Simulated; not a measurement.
# TlGaPtC6N6: what a guessed cell relaxes into, part 2 of 3

Aim: relax a trial structure of TlGaPtC6N6 and see where it ends.

DFT PBE, scalar-relativistic, plane waves, PAW.

**4. A loose first relaxation**

input.yaml reads:

```yaml
crystal:
  lattice:
    - [0.0, 5.0735, 5.0735]
    - [5.0735, 0.0, 5.0735]
    - [5.0735, 5.0735, 0.0]
  atoms:
    - { symbol: Tl, position: [0.75, 0.75, 0.75] }
    - { symbol: Ga, position: [0.0, 0.0, 0.0] }
    - { symbol: Pt, position: [0.5, 0.5, 0.5], spin: 1.0 }
    - { symbol: C, position: [0.81314674, 0.18685326, 0.18685326] }
    - { symbol: C, position: [0.18685326, 0.18685326, 0.81314674] }
    - { symbol: C, position: [0.81314674, 0.18685326, 0.81314674] }
    - { symbol: C, position: [0.18685326, 0.81314674, 0.81314674] }
    - { symbol: C, position: [0.81314674, 0.81314674, 0.18685326] }
    - { symbol: C, position: [0.18685326, 0.81314674, 0.18685326] }
    - { symbol: "N", position: [0.69784173, 0.30215827, 0.30215827] }
    - { symbol: "N", position: [0.30215827, 0.30215827, 0.69784173] }
    - { symbol: "N", position: [0.69784173, 0.30215827, 0.69784173] }
    - { symbol: "N", position: [0.30215827, 0.69784173, 0.69784173] }
    - { symbol: "N", position: [0.69784173, 0.69784173, 0.30215827] }
    - { symbol: "N", position: [0.30215827, 0.69784173, 0.30215827] }
basis:
  ecutwfc: 420
kpoints:
  mp_grid: { grid: [4, 4, 4] }
hamiltonian:
  xc: pbe
scf:
  occupations: { method: gaussian, width: 0.1 }
  lower_state_search: "off"
output:
  forces: true
  stress: true
  eigenvalues: true
  populations: true
magnetization:
  spin_polarized: true
relax:
  adjacent_minimum: "off"
  f_tol: 0.04
  max_steps: 70
  cell: { stress_tol: 0.4 }
```

On the command line:

```console
$ dft run input.yaml --threads 1 --pin off --max-ram 2560MiB --backend cpu --events-out ev --progress --plain --runs-dir out
```

The log of the run:

```text
Warning: RAYON_NUM_THREADS=1 ignored (pool sized by the plan → 1); use --threads N
Engine: dft, x86_64-unknown-linux-gnu
Pseudopotentials: kind: paw
Pseudopotential: Tl, paw, valence charge 13, recommended cutoff 420 eV (normal), Tl.paw
Pseudopotential: Ga, paw, valence charge 13, recommended cutoff 420 eV (normal), Ga.paw
Pseudopotential: Pt, paw, valence charge 18, recommended cutoff 420 eV (normal), Pt.paw
Pseudopotential: C, paw, valence charge 4, recommended cutoff 420 eV (normal), C.paw
Pseudopotential: N, paw, valence charge 5, recommended cutoff 420 eV (normal), N.paw
Functional definition: PBE
  parameter kappa = 0.804
  parameter beta = 0.06672455060314922
  exchange = pbe_x(kappa = kappa, mu = beta*pi^2/3)
  correlation = pbe_c(beta = beta)
Crystal: 15 atoms, lattice volume = 261.188 Å³
Basis set: ecut = 420 eV, 5029 PW (Γ), exchange–correlation on 96×96×96 points (8 copies of the dense FFT grid, shifted against one another)
Bands: 65, of which v1, the nominal top of the filled ones, is band 49 counted from 1 (48 counted from 0)
Symmetry: 24 space group operations
Space group: F-43m (ITA 216), of the structure as read, at distance tolerance 6.4e-5 Å
Magnetic group: BNS 216.74 (UNI 1576), of the structure as read, at distance tolerance 6.4e-5 Å
k-points: 8 of 64 (time reversal used)
Non-local potential: Tl, projectors of the file, l = 0: 2, l = 1: 2, l = 2: 2, l = 3: 1
Non-local potential: Ga, projectors of the file, l = 0: 2, l = 1: 2, l = 2: 3, l = 3: 1
Non-local potential: Pt, projectors of the file, l = 0: 3, l = 1: 2, l = 2: 2, l = 3: 1
Non-local potential: C, projectors of the file, l = 0: 2, l = 1: 2, l = 2: 1
Non-local potential: N, projectors of the file, l = 0: 2, l = 1: 2, l = 2: 1
PAW form: soft (Blöchl's): semilocal exchange-correlation on the pseudo side does not see the compensation charge
PAW one-centre angular grid: Tl, 590 points (default); XC on 64 Gauss nodes
PAW one-centre angular grid: Ga, 590 points (default); XC on 64 Gauss nodes
PAW one-centre angular grid: Pt, 590 points (default); XC on 64 Gauss nodes
PAW one-centre angular grid: C, 110 points (default); XC on 64 Gauss nodes
PAW one-centre angular grid: N, 110 points (default); XC on 64 Gauss nodes
Starting moments: Σ|m| = 1 μB on 1 of 15 sites
Initial wavefunctions: pseudopotential atomic-orbital guess
Functional: x = pbe(κ = 0.804, μ = 0.2195149727645171), c = pbe(β = 0.06672455060314922)
SCF iter   1: F=—  HF=-31573.719980 eV  |F-HF|=—  |Δ(HF+E_count)|=         —  Δρ=9.67e-2 (↑9.67e-2 ↓7.97e-2)  dr2=1.95e2  dr2_m=3.89e-1  M=0.023 μB ∫|m|=0.392 μB  β_m=0.30  ethr=3.10e-3  ⟨swp⟩=6.5  Hψ=4414  notcnv=0
preconditioner: auto → Resta (q_TF=auto, 2.317 Å⁻¹)  ε∞=3.4  [insulator: Δε(μ)=0.131 eV  Ē_g=13.932 eV  σ=0.100 eV  W_gap=0.56  n_scr=58 (ndim 8)  ℏωp=21.8 eV  f_vac=0.163  D(μ)=4.91/eV (n_scr^D=26)  ε∞_Penn≈3.4]
spin=Collinear: Resta preconditioning applied to the charge; magnetization (m = ρ↑ − ρ↓) channel mixes plain (no charge-response kernel on spin).
SCF iter   2: F=—  HF=-31551.850239 eV  |F-HF|=—  |Δ(HF+E_count)|=    2.19e1  Δρ=4.36e-2 (↑4.36e-2 ↓3.97e-2)  dr2=1.88e1  dr2_m=2.61e-1  M=1.432 μB ∫|m|=1.434 μB  β_m=1.00  ethr=3.10e-3  ⟨swp⟩=3.8  Hψ=2655  notcnv=0  defer=150
preconditioner: auto → none  [metal: Δε(μ)=0.042 eV  Ē_g=13.341 eV  σ=0.100 eV  W_gap=0.23  n_scr=58 (ndim 8)  ℏωp=21.8 eV  f_vac=0.172  D(μ)=8.30/eV (n_scr^D=58)]
SCF iter   3: F=—  HF=-31547.557506 eV  |F-HF|=—  |Δ(HF+E_count)|=    4.29e0  Δρ=2.14e-2 (↑2.14e-2 ↓2.09e-2)  dr2=2.78e0  dr2_m=6.04e-2  M=1.708 μB ∫|m|=1.762 μB  β_m=1.00  ethr=3.10e-3  ⟨swp⟩=2.8  Hψ=2135  notcnv=0  defer=136
SCF iter   4: F=—  HF=-31547.069498 eV  |F-HF|=—  |Δ(HF+E_count)|=   4.88e-1  Δρ=3.58e-2 (↑3.58e-2 ↓9.34e-3)  dr2=8.94e0  dr2_m=5.90e-1  M=0.413 μB ∫|m|=0.572 μB  β_m=0.30  ethr=2.84e-3  ⟨swp⟩=2.9  Hψ=2183  notcnv=0  defer=116
SCF iter   5: F=—  HF=-31547.122251 eV  |F-HF|=—  |Δ(HF+E_count)|=   5.28e-2  Δρ=1.98e-2 (↑1.98e-2 ↓7.17e-3)  dr2=3.05e0  dr2_m=1.64e-1  M=1.995 μB ∫|m|=2.077 μB  β_m=1.00  ethr=2.84e-3  ⟨swp⟩=2.8  Hψ=1625  notcnv=0  defer=120
SCF iter   6: F=—  HF=-31546.782304 eV  |F-HF|=—  |Δ(HF+E_count)|=   3.40e-1  Δρ=8.91e-3 (↑8.91e-3 ↓6.41e-3)  dr2=1.32e0  dr2_m=6.20e-3  M=1.979 μB ∫|m|=2.123 μB  β_m=1.00  ethr=2.84e-3  ⟨swp⟩=1.8  Hψ=1256  notcnv=0  defer=116
SCF iter   7: F=—  HF=-31546.608891 eV  |F-HF|=—  |Δ(HF+E_count)|=   1.73e-1  Δρ=7.81e-3 (↑7.81e-3 ↓2.97e-3)  dr2=1.85e-1  dr2_m=6.36e-2  M=1.561 μB ∫|m|=1.696 μB  β_m=0.30  ethr=1.35e-3  ⟨swp⟩=2.7  Hψ=1239  notcnv=0  defer=124
SCF iter   8: F=—  HF=-31546.633594 eV  |F-HF|=—  |Δ(HF+E_count)|=   2.47e-2  Δρ=3.87e-3 (↑3.87e-3 ↓2.89e-3)  dr2=2.61e-1  dr2_m=9.86e-4  M=1.853 μB ∫|m|=2.000 μB  β_m=1.00  ethr=1.88e-4  ⟨swp⟩=2.2  Hψ=1428  notcnv=0  defer=103
SCF iter   9: F=—  HF=-31546.621939 eV  |F-HF|=—  |Δ(HF+E_count)|=   1.17e-2  Δρ=4.51e-3 (↑4.51e-3 ↓1.82e-3)  dr2=5.42e-2  dr2_m=2.35e-2  M=1.627 μB ∫|m|=1.764 μB  β_m=0.30  ethr=1.88e-4  ⟨swp⟩=1.7  Hψ=1007  notcnv=0  defer=103
SCF iter  10: F=—  HF=-31546.623723 eV  |F-HF|=—  |Δ(HF+E_count)|=   1.78e-3  Δρ=1.35e-3 (↑2.86e-4 ↓1.35e-3)  dr2=1.32e-2  dr2_m=8.95e-4  M=1.760 μB ∫|m|=1.886 μB  β_m=1.00  ethr=5.53e-5  ⟨swp⟩=1.6  Hψ=1047  notcnv=0  defer=103
SCF iter  11: F=—  HF=-31546.626803 eV  |F-HF|=—  |Δ(HF+E_count)|=   3.08e-3  Δρ=2.12e-3 (↑2.12e-3 ↓4.69e-4)  dr2=1.73e-2  dr2_m=3.91e-3  M=1.697 μB ∫|m|=1.808 μB  β_m=0.30  ethr=1.34e-5  ⟨swp⟩=1.7  Hψ=1055  notcnv=0  defer=103
SCF iter  12: F=—  HF=-31546.626608 eV  |F-HF|=—  |Δ(HF+E_count)|=   1.95e-4  Δρ=3.89e-4 (↑2.91e-4 ↓3.89e-4)  dr2=2.79e-3  dr2_m=1.89e-5  M=1.761 μB ∫|m|=1.869 μB  β_m=1.00  ethr=1.34e-5  ⟨swp⟩=1.4  Hψ=983  notcnv=0  defer=103
SCF iter  13: F=—  HF=-31546.626778 eV  |F-HF|=—  |Δ(HF+E_count)|=   1.70e-4  Δρ=2.50e-4 (↑1.81e-4 ↓2.50e-4)  dr2=5.06e-5  dr2_m=1.10e-4  M=1.761 μB ∫|m|=1.864 μB  β_m=0.30  ethr=2.85e-6  ⟨swp⟩=1.1  Hψ=999  notcnv=0  defer=103
SCF iter  14: F=—  HF=-31546.626665 eV  |F-HF|=—  |Δ(HF+E_count)|=   1.13e-4  Δρ=2.08e-4 (↑2.08e-4 ↓1.90e-4)  dr2=8.16e-7  dr2_m=9.44e-5  M=1.762 μB ∫|m|=1.863 μB  β_m=0.30  ethr=5.17e-8  ⟨swp⟩=2.0  Hψ=1316  notcnv=0  defer=103
Mixer restart at iter 14: flushing history
spin-set hold released at iteration 14 (site moments contracting): the magnetisation degrees of freedom join the quasi-Newton model from the next iteration; the mixer history was flushed
SCF iter  15: F=—  HF=-31546.626609 eV  |F-HF|=—  |Δ(HF+E_count)|=   5.57e-5  Δρ=1.88e-4 (↑1.88e-4 ↓1.42e-4)  dr2=8.36e-6  dr2_m=6.50e-5  M=1.764 μB ∫|m|=1.864 μB  β_m=0.65  ethr=8.32e-10  ⟨swp⟩=2.7  Hψ=1761  notcnv=0  defer=103
SCF iter  16: F=—  HF=-31546.626822 eV  |F-HF|=—  |Δ(HF+E_count)|=   2.13e-4  Δρ=4.74e-4 (↑4.74e-4 ↓1.33e-4)  dr2=2.23e-3  dr2_m=8.74e-5  M=1.784 μB ∫|m|=1.882 μB  β_m=0.17  ethr=8.32e-10  ⟨swp⟩=4.0  Hψ=2642  notcnv=0  defer=103  recentre
SCF iter  17: F=—  HF=-31546.626670 eV  |F-HF|=—  |Δ(HF+E_count)|=   1.52e-4  Δρ=1.06e-4 (↑1.06e-4 ↓8.49e-5)  dr2=1.27e-6  dr2_m=2.17e-5  M=1.770 μB ∫|m|=1.867 μB  β_m=0.33  ethr=8.32e-10  ⟨swp⟩=4.2  Hψ=2440  notcnv=0  defer=103
SCF iter  18: F=—  HF=-31546.626713 eV  |F-HF|=—  |Δ(HF+E_count)|=   4.32e-5  Δρ=2.57e-5 (↑2.57e-5 ↓1.99e-5)  dr2=1.32e-6  dr2_m=1.09e-6  M=1.777 μB ∫|m|=1.872 μB  β_m=0.49  ethr=8.32e-10  ⟨swp⟩=3.2  Hψ=2108  notcnv=0  defer=103
SCF iter  19: F=—  HF=-31546.626720 eV  |F-HF|=—  |Δ(HF+E_count)|=   6.98e-6  Δρ=1.32e-5 (↑1.32e-5 ↓1.09e-5)  dr2=8.62e-7  dr2_m=2.33e-7  M=1.781 μB ∫|m|=1.875 μB  β_m=0.42  ethr=8.32e-10  ⟨swp⟩=2.2  Hψ=1684  notcnv=0  defer=103
SCF iter  20: F=—  HF=-31546.626721 eV  |F-HF|=—  |Δ(HF+E_count)|=   1.35e-6  Δρ=7.32e-6 (↑7.32e-6 ↓5.23e-6)  dr2=1.42e-7  dr2_m=6.95e-8  M=1.784 μB ∫|m|=1.877 μB  β_m=0.51  ethr=8.32e-10  ⟨swp⟩=2.0  Hψ=1662  notcnv=0  defer=103
iter 21 did not close the SCF: its close was put off for a magnetic moment that had not settled (scf_convergence_deferred on its scf_iter line)
SCF iter  21: F=-31546.626722 eV  HF=-31546.626722 eV  |F-HF|=2.13e-8  |Δ(HF+E_count)|=   2.06e-7  Δρ=4.57e-6 (↑4.57e-6 ↓2.30e-6)  dr2=6.70e-8  dr2_m=2.16e-8  M=1.784 μB ∫|m|=1.877 μB  β_m=0.75  ethr=1.02e-10  ⟨swp⟩=11.5  Hψ=4453  notcnv=0
iter 22 did not close the SCF: its close was put off for a magnetic moment that had not settled (scf_convergence_deferred on its scf_iter line)
SCF iter  22: F=-31546.626722 eV  HF=-31546.626722 eV  |F-HF|=2.72e-8  |Δ(HF+E_count)|=   6.65e-8  Δρ=2.35e-6 (↑2.35e-6 ↓5.82e-7)  dr2=3.21e-8  dr2_m=3.92e-9  M=1.785 μB ∫|m|=1.878 μB  β_m=0.75  ethr=6.84e-11  ⟨swp⟩=1.6  Hψ=2726  notcnv=0
SCF iter  23: F=-31546.626722 eV  HF=-31546.626722 eV  |F-HF|=8.00e-11  |Δ(HF+E_count)|=  1.46e-10  Δρ=2.38e-7 (↑2.38e-7 ↓1.85e-7)  dr2=1.48e-10  dr2_m=9.06e-11  M=1.785 μB ∫|m|=1.878 μB  ethr=3.27e-11  ⟨swp⟩=1.6  Hψ=2240  notcnv=0
SCF 1 converged in 23 iterations: F = -31546.626722 eV  dr2 = 1.48e-10
relax step   1: F+E_penalty+E_count = -31546.62672173 eV  Δ(F+E_penalty+E_count) = +0.000e0 eV  max|allowed force component| = 3.729e0 eV/Å  Δτ_max = 0.0000 Å  P = +16.374 GPa  Ω = 261.188 Å³  (23 SCF iters, dr2 threshold 1.00e-7 eV, accepted)
[... from here on, the SCF cycles and remarks between the steps are left out ...]
relax step   2: F+E_penalty+E_count = -31549.74600240 eV  Δ(F+E_penalty+E_count) = -3.119e0 eV  max|allowed force component| = 1.480e0 eV/Å  Δτ_max = 0.0350 Å  P = +5.234 GPa  Ω = 298.898 Å³  energy of the carried Pulay correction = -7.691e-2 eV  (11 SCF iters, dr2 threshold 1.50e-6 eV, accepted)
relax step   3: F+E_penalty+E_count = -31550.24047484 eV  Δ(F+E_penalty+E_count) = -4.945e-1 eV  max|allowed force component| = 4.507e-1 eV/Å  Δτ_max = 0.0201 Å  P = +0.908 GPa  Ω = 322.889 Å³  energy of the carried Pulay correction = -1.207e-1 eV  (9 SCF iters, dr2 threshold 1.50e-6 eV, accepted)
relax step   4: F+E_penalty+E_count = -31550.26332930 eV  Δ(F+E_penalty+E_count) = -2.285e-2 eV  max|allowed force component| = 1.417e-1 eV/Å  Δτ_max = 0.0126 Å  P = -0.039 GPa  Ω = 325.898 Å³  energy of the carried Pulay correction = -1.260e-1 eV  (9 SCF iters, dr2 threshold 1.50e-6 eV, accepted)
relax step   5: F+E_penalty+E_count = -31550.26461154 eV  Δ(F+E_penalty+E_count) = -1.282e-3 eV  max|allowed force component| = 9.477e-3 eV/Å  Δτ_max = 0.0048 Å  P = +0.005 GPa  Ω = 326.128 Å³  energy of the carried Pulay correction = -1.264e-1 eV  (5 SCF iters, dr2 threshold 1.26e-6 eV, accepted)
relax step   6: F+E_penalty+E_count = -31550.62844998 eV  Δ(F+E_penalty+E_count) = -3.638e-1 eV  max|allowed force component| = 1.176e-2 eV/Å  Δτ_max = 0.0000 Å  P = +1.330 GPa  Ω = 326.128 Å³  stress off target by 1.33e0 GPa  SCF on the basis re-selected at this cell (its energy is not comparable with the rows above)  (8 SCF iters)
relax step   7: F+E_penalty+E_count = -31550.64973579 eV  Δ(F+E_penalty+E_count) = -2.129e-2 eV  max|allowed force component| = 2.507e-2 eV/Å  Δτ_max = 0.0030 Å  P = +0.330 GPa  Ω = 332.539 Å³  energy of the carried Pulay correction = -1.214e-2 eV  (7 SCF iters, dr2 threshold 1.50e-6 eV, accepted)
relax step   8: F+E_penalty+E_count = -31550.66196322 eV  Δ(F+E_penalty+E_count) = -1.223e-2 eV  max|allowed force component| = 2.601e-2 eV/Å  Δτ_max = 0.0000 Å  P = +0.334 GPa  Ω = 332.539 Å³  stress off target by 3.34e-1 GPa  SCF on the basis re-selected at this cell (its energy is not comparable with the rows above)  (5 SCF iters)
basis re-selected at this cell: Δ(F+E_penalty+E_count) = -1.223e-2 eV, ΔP = +0.003 GPa vs the last step (what re-selecting the basis moved, of the pressure what is left beyond the Pulay correction that the steps carried, after the strain that the cell walked since its last selection, with what the two solves' SCF thresholds leave and, on support functions, any second-order correction that the steps lacked; it is no measure of the basis error at this ecutwfc). This SCF's stress stands 3.34e-1 GPa from its target on what of the cell is left free (relax.cell.stress_tol is 4.00e-1 GPa) and its largest allowed force component is 2.60e-2 eV/Å (relax.f_tol is 4.00e-2 eV/Å): within both
SCF converged after 5 iterations
Magnetization: 2.0000 μB (50.0000 up, 48.0000 down)
Absolute magnetization: 2.2319 μB (∫|ρ↑−ρ↓|, with the PAW one-centre terms)
Spin contamination: 0.0049 ħ² per cell (⟨S²⟩ above its minimum at these occupations)
Per-site moments (μB) at R_I (Å): [(-0.0005170797579574266, 1.6197597784868325), (0.009993833569955379, 0.878797835484811), (1.2362940568497467, 0.9080847229385854), (0.0037015591232020463, 0.48138688663341017), (0.0037015591232020194, 0.48138688663341), (0.0037015591232020784, 0.48138688663341017), (0.0037015591232020567, 0.48138688663341017), (0.0037015591232020402, 0.48138688663341056), (0.0037015591232020164, 0.48138688663341017), (0.05071909979967988, 0.48138688663341017), (0.05071909979967986, 0.48138688663341), (0.05071909979968, 0.48138688663341017), (0.05071909979967995, 0.48138688663341017), (0.05071909979968002, 0.48138688663341056), (0.05071909979967992, 0.48138688663341017)]
Free energy (F): -31550.661963 eV
Harris-Foulkes:  -31550.661963 eV  (|F-HF|=9.49e-9)
Internal energy: -31550.661963 eV  (E = F + TS)
E sigma→0 (E₀):  -31550.661963 eV
Fermi energy:    3.245781 eV
--- Per-component energies (eV) ---
  E_band       = -1065.519364
  E_kinetic    = 2358.609488
  E_local      = -11972.476985  (includes V_loc(G=0)·N_el)
  E_nonlocal   = 1407.376506
  E_hartree    = 4780.016334
  E_xc         = -1184.791215
  E_vxc        = -1282.130078  (∫ρ·V_xc dr)
  E_paw        = -22972.281803  (= ΣΔE_a)
  E_vpaw       = -1136.931363  (= ΣTr[D̂ρ^β])
  E_aug_tail   = 0.000705  (compensation charges beyond the density's cutoff)
  E_ewald      = -3967.114993
  E_smearing   = -0.000000  (= −TS)
  E_closure    = 0.000000  (closes the sum)
  Σ components = -31550.661963   (vs F -31550.661963, Δ=0.00e0)
--- Forces (eV/Å), atoms counted from 1 ---
  atom   1  Tl    -0.00000000     0.00000000    -0.00000000
  atom   2  Ga     0.00000000    -0.00000000    -0.00000000
  atom   3  Pt    -0.00000000     0.00000000     0.00000000
  atom   4  C      0.01802930     0.00000000     0.00000000
  atom   5  C      0.00000000     0.00000000     0.01802930
  atom   6  C     -0.00000000    -0.01802930     0.00000000
  atom   7  C     -0.01802930     0.00000000    -0.00000000
  atom   8  C     -0.00000000    -0.00000000    -0.01802930
  atom   9  C     -0.00000000     0.01802930    -0.00000000
  atom  10  N     -0.02600929     0.00000000     0.00000000
  atom  11  N      0.00000000     0.00000000    -0.02600929
  atom  12  N     -0.00000000     0.02600929    -0.00000000
  atom  13  N      0.02600929    -0.00000000    -0.00000000
  atom  14  N     -0.00000000    -0.00000000     0.02600929
  atom  15  N      0.00000000    -0.02600929     0.00000000
  max |Σ_I F_I| component: 1.33e-17 eV/Å
--- Stress (GPa, compression-positive) ---
        0.333571      -0.000000      -0.000000
       -0.000000       0.333571       0.000000
       -0.000000       0.000000       0.333571
  P = ⅓ Tr σ = 0.3336 GPa (3.336 kbar)
--- Band table (eV; the first three rows and the last of 16) ---
  k-point 0 ↑: bands = ["-96.5214", "-50.8454", "-50.8454", "-50.8454", "-16.1063", "-15.9309", "-15.9309", "-15.9309", "-15.9089", "-15.9089", "-12.5554", "-12.5554", "-12.3847", "-12.3847", "-12.3847", "-10.3643", "-10.3643", "-10.3642", "-10.3642", "-10.3642", "-7.9159", "-5.8221", "-5.7799", "-5.7799", "-5.2832", "-5.2832", "-5.2832", "-3.9983", "-3.0799", "-3.0799", "-3.0799", "-2.8464", "-2.8464", "-2.8464", "-1.9397", "-1.9397", "-1.9397", "-1.9340", "-1.9340", "-1.9340", "-1.5145", "-1.5145", "-1.5145", "-1.0244", "-1.0244", "-0.1885", "-0.1885", "-0.1885", "2.8090", "2.8090", "4.3855", "4.3855", "4.3855", "5.3243", "5.3243", "5.3243", "5.6100", "5.8669", "5.8669", "5.8669", "6.6698", "6.6698", "6.6698", "7.7667", "7.9848"]
[... 3 lines left out ...]
--- Relaxed structure (6 steps of the walk, 6 accepted, 2 SCFs on fresh bases) ---
  F+E_penalty+E_count = -31550.66196322 eV   max|allowed force component| = 2.601e-2 eV/Å   (the final SCF, on the basis selected at the relaxed cell)
  cell:  # Å, volume = 332.5386 Å³
    - [-4.836224595910041e-33, 5.498835018319532, 5.498835018319532]
    - [5.498835018319532, -3.5030682726157176e-33, 5.498835018319532]
    - [5.498835018319532, 5.498835018319532, 3.490329842533479e-33]
  atoms:
    - { symbol: Tl, position: [0.7499999999999999, 0.7499999999999999, 0.7499999999999999] }
    - { symbol: Ga, position: [-1.3106875578156549e-19, 1.7095924667159856e-20, -1.7095924667161108e-20] }
    - { symbol: Pt, position: [0.49999999999999994, 0.49999999999999994, 0.49999999999999994] }
    - { symbol: C, position: [0.8062845140818791, 0.19371548591812077, 0.19371548591812077] }
    - { symbol: C, position: [0.19371548591812077, 0.19371548591812077, 0.8062845140818791] }
    - { symbol: C, position: [0.8062845140818792, 0.1937154859181207, 0.8062845140818791] }
    - { symbol: C, position: [0.1937154859181207, 0.8062845140818792, 0.8062845140818791] }
    - { symbol: C, position: [0.8062845140818792, 0.8062845140818792, 0.1937154859181207] }
    - { symbol: C, position: [0.19371548591812077, 0.8062845140818791, 0.19371548591812077] }
    - { symbol: N, position: [0.7001712638058842, 0.29982873619411565, 0.2998287361941157] }
    - { symbol: N, position: [0.29982873619411565, 0.29982873619411565, 0.7001712638058842] }
    - { symbol: N, position: [0.7001712638058842, 0.29982873619411565, 0.7001712638058841] }
    - { symbol: N, position: [0.29982873619411565, 0.7001712638058842, 0.7001712638058841] }
    - { symbol: N, position: [0.7001712638058842, 0.7001712638058842, 0.29982873619411565] }
    - { symbol: N, position: [0.29982873619411565, 0.7001712638058842, 0.2998287361941157] }
--- Löwdin populations: 15 sites ---
  site symbol       q [e]    m [muB]
     0     Tl     12.2059    -0.0011
     1     Ga     12.6356     0.0295
     2     Pt     16.9524     1.2721
     3      C      4.0324    -0.0183
     4      C      4.0324    -0.0183
     5      C      4.0324    -0.0183
     6      C      4.0324    -0.0183
     7      C      4.0324    -0.0183
     8      C      4.0324    -0.0183
     9      N      5.2220     0.1264
    10      N      5.2220     0.1264
    11      N      5.2220     0.1264
    12      N      5.2220     0.1264
    13      N      5.2220     0.1264
    14      N      5.2220     0.1264
  spilling = 0.006934 (of n_electrons = 98.000000)
```

Wall time 4.7 min (1 thread of AMD EPYC 7B13 (Zen 3), shared host); peak memory 0.82 GiB.

Relaxation path:

```
step  E - E(step 1) (eV/cell)  largest force component (eV/Å)  pressure (GPa)  volume (Å³)
   1                   0.0000                          3.7289           16.37       261.19
   2                  -3.1193                          1.4797            5.23       298.90
   3                  -3.6138                          0.4507            0.91       322.89
   4                  -3.6366                          0.1417           -0.04       325.90
   5                  -3.6379                          0.0095            0.01       326.13
   6                  -4.0017                          0.0118            1.33       326.13
   7                  -4.0230                          0.0251            0.33       332.54
   8                  -4.0352                          0.0260            0.33       332.54
```

Step 1 is the start. Steps 6, 8 each repeat the geometry before them on a plane-wave basis chosen anew, so the energy can jump there without any move.

|  | before | after | change |
| --- | --- | --- | --- |
| a (Å) | 7.175 | 7.777 | +8.4 % |
| b (Å) | 7.175 | 7.777 | +8.4 % |
| c (Å) | 7.175 | 7.777 | +8.4 % |
| volume (Å³/atom) | 17.41 | 22.17 | +27.3 % |
| shortest distance (Å) | 1.170 | 1.167 | -0.3 % |
| space group (0.01 Å) | F-43m | F-43m | same |

The run keeps the 24 symmetry operations of the start, so it could not have lowered the symmetry.

Per atom:

| atom | moment in the atom's sphere (μB) | Löwdin electrons |
| --- | --- | --- |
| Tl1 | 0.00 | 12.21 |
| Ga2 | 0.01 | 12.64 |
| Pt3 | 1.24 | 16.95 |
| C4 | 0.00 | 4.03 |
| C5 | 0.00 | 4.03 |
| C6 | 0.00 | 4.03 |
| C7 | 0.00 | 4.03 |
| C8 | 0.00 | 4.03 |
| C9 | 0.00 | 4.03 |
| N10 | 0.05 | 5.22 |
| N11 | 0.05 | 5.22 |
| N12 | 0.05 | 5.22 |
| N13 | 0.05 | 5.22 |
| N14 | 0.05 | 5.22 |
| N15 | 0.05 | 5.22 |

The Löwdin counts miss 0.68 of the 98 electrons, which the atomic orbitals do not span, so they are no charges.

(Part 2 of 3 ends here.)
